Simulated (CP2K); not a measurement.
# SnH2O2 (SMILES [OH][Sn][OH]) at GFN1-xTB

What is the vertical ionisation energy of SnH2O2 at GFN1-xTB? 

Program for the calculation: CP2K 2026.2.

5 further runs of the same task are left out: 3 that didn't finish, 2 set aside as unsound or not needed.

## 1. Starting point

SnH2O2: 5 atoms, total charge 0, spin state singlet. As SMILES, `[OH][Sn][OH]`. The shape is that of a PBE0-D4/def2-TZVP optimisation. This is one conformer, not always the lowest.

Bond lengths: O1–Sn2 1.987 Å, Sn2–O3 1.966 Å, O1–H4 0.960 Å, O3–H5 0.964 Å. Angles: O1–Sn2–O3 91.9°, Sn2–O1–H4 116.9°, Sn2–O3–H5 111.9°.

## 2. The energy at GFN1-xTB

The input, molecule.xyz:

```xyz
5

O     -0.984300     0.177800    -0.613800
Sn    -0.153700    -0.943900     0.800900
O      1.561800     0.002900     0.636100
H     -1.901200    -0.005600    -0.831400
H      1.527200     0.695100    -0.033300
```

The input, calc.inp:

```
&FORCE_EVAL
   METHOD QS
   &DFT
      &QS
         METHOD XTB
         EPS_DEFAULT 1.0E-10
         &XTB
            GFN_TYPE 1
            CHECK_ATOMIC_CHARGES F
         &END XTB
      &END QS
      &POISSON
         PERIODIC NONE
         POISSON_SOLVER ANALYTIC
      &END POISSON
      &SCF
         SCF_GUESS ATOMIC
         EPS_SCF 1.0E-07
         MAX_SCF 150
         &DIAGONALIZATION
            ALGORITHM STANDARD
         &END DIAGONALIZATION
         &MIXING
            METHOD BROYDEN_MIXING
            ALPHA 0.3
            NBUFFER 8
         &END MIXING
      &END SCF
      &PRINT
         &MOMENTS
            PERIODIC F
            REFERENCE COM
            MAX_MOMENT 1
         &END MOMENTS
         &MO ON
            ENERGIES T
            OCCUPATION_NUMBERS T
            NDIGITS 6
            &EACH
               QS_SCF 0
            &END EACH
            ADD_LAST NUMERIC
         &END MO
         &HIRSHFELD OFF
         &END HIRSHFELD
      &END PRINT
   &END DFT
   &SUBSYS
      &CELL
         ABC 15.5 13.6 13.6
         PERIODIC NONE
      &END CELL
      &TOPOLOGY
         COORD_FILE_NAME molecule.xyz
         COORD_FILE_FORMAT XYZ
         &CENTER_COORDINATES
         &END CENTER_COORDINATES
      &END TOPOLOGY
   &END SUBSYS
&END FORCE_EVAL

&GLOBAL
   PROJECT_NAME calc
   RUN_TYPE ENERGY
   PRINT_LEVEL MEDIUM
&END GLOBAL
```

Command:

```console
$ OMP_NUM_THREADS=1 cp2k.psmp -i calc.inp > calc.out 2>&1
```

What it wrote:

```text
CP2K| version string:                                       CP2K version 2026.2
[...]
 GLOBAL| Method name                                                        CP2K
[...]
 GLOBAL| Run type                                                         ENERGY
[...]
                             - Atoms:                                          5
[...]
                             - Spherical basis functions:                     21
[...]
 Number of electrons:                                                         18
[...]
     1 NoMix/Diag. 0.30E+00    0.0     0.74321075       -12.7889056282 -1.28E+01
[...]
    26 Broy./Diag. 0.30E+00    0.0     0.00000004       -13.0180742683  2.02E-07
  *** SCF run converged in    26 steps ***
[...]
 TB_DIPOLE| Moment [Debye]         -2.59200740      -2.29356269       1.06450503
 TB_DIPOLE| Derivative [a.u.]       0.00000000       0.00000000       0.00000000
[...]
 ENERGY| Total FORCE_EVAL ( QS ) energy [hartree]            -13.018074268306989
[...]
```

Run time: 0.36 s. Hardware: 1 thread of Arm Neoverse V1, shared host.

## 3. The doublet cation, same level

molecule.xyz is that of step 2.

The input, run.inp:

```
&GLOBAL
   PROJECT_NAME run
   RUN_TYPE ENERGY
   PRINT_LEVEL MEDIUM
&END GLOBAL

&FORCE_EVAL
   METHOD QUICKSTEP
   &DFT
      CHARGE 1
      MULTIPLICITY 2
      UKS T
      &QS
         METHOD XTB
         EPS_DEFAULT 1.0E-10
         &XTB
            GFN_TYPE 1
            CHECK_ATOMIC_CHARGES F
         &END XTB
      &END QS
      &POISSON
         PERIODIC NONE
         POISSON_SOLVER ANALYTIC
      &END POISSON
      &SCF
         SCF_GUESS ATOMIC
         EPS_SCF 1.0E-07
         MAX_SCF 40
         &OT ON
            MINIMIZER CG
            PRECONDITIONER FULL_SINGLE_INVERSE
         &END OT
         &OUTER_SCF
            EPS_SCF 1.0E-07
            MAX_SCF 10
         &END OUTER_SCF
      &END SCF
      &PRINT
         &MOMENTS
            PERIODIC F
            REFERENCE COM
            MAX_MOMENT 1
         &END MOMENTS
         &MO_CUBES
            NLUMO 3
            NHOMO -1
            WRITE_CUBE F
         &END MO_CUBES
         &HIRSHFELD OFF
         &END HIRSHFELD
      &END PRINT
   &END DFT
   &SUBSYS
      &CELL
         ABC [angstrom] 15.5 13.6 13.6
         PERIODIC NONE
      &END CELL
      &TOPOLOGY
         COORD_FILE_NAME molecule.xyz
         COORD_FILE_FORMAT XYZ
         &CENTER_COORDINATES
         &END CENTER_COORDINATES
      &END TOPOLOGY
   &END SUBSYS
&END FORCE_EVAL
```

Command:

```console
$ OMP_NUM_THREADS=1 cp2k.psmp -i run.inp > run.out 2>&1
```

What it wrote:

```text
CP2K| version string:                                       CP2K version 2026.2
[...]
 GLOBAL| Method name                                                        CP2K
[...]
 GLOBAL| Run type                                                         ENERGY
[...]
                             - Atoms:                                          5
[...]
                             - Spherical basis functions:                     21
[...]
 Number of electrons:                                                          9
[...]
     1 OT CG       0.80E-01    0.0     0.06811770       -12.3016470994 -1.23E+01
[...]
    16 OT CG       0.25E+00    0.0     0.00000010       -12.4240546405 -3.55E-12
  *** SCF run converged in    16 steps ***
[...]
 TB_DIPOLE| Moment [Debye]         -2.24487195      -0.50524989      -0.47926314
 TB_DIPOLE| Derivative [a.u.]       0.00000000       0.00000000       0.00000000
[...]
 ENERGY| Total FORCE_EVAL ( QS ) energy [hartree]            -12.424054640480255
[...]
```

It took 0.68 s on 1 thread of Arm Neoverse V1, shared host.

## 4. Results

Level: GFN1-xTB.

```
                                                 quantity         value
                             singlet SnH2O2: total energy  -13.01807 Eh
singlet SnH2O2: dipole moment (from atomic charges alone)        3.62 D
                              singlet SnH2O2: HOMO energy     -12.27 eV
                        singlet SnH2O2: dispersion energy  -2.66 kJ/mol
                             doublet cation: total energy  -12.42405 Eh
       doublet cation: HOMO energy (highest over α and β)     -20.06 eV
                        doublet cation: dispersion energy  -2.66 kJ/mol
       vertical ionisation energy (to the doublet cation)     16.164 eV
```

**Reading.** Removing an electron at fixed nuclei costs 16.16 eV (373 kcal/mol). xTB total energies overstate such differences by several eV unless an empirical shift is taken off; none is applied here. The dipole (singlet SnH2O2) comes from point charges on the atoms alone, without atomic dipoles, so it is partial.
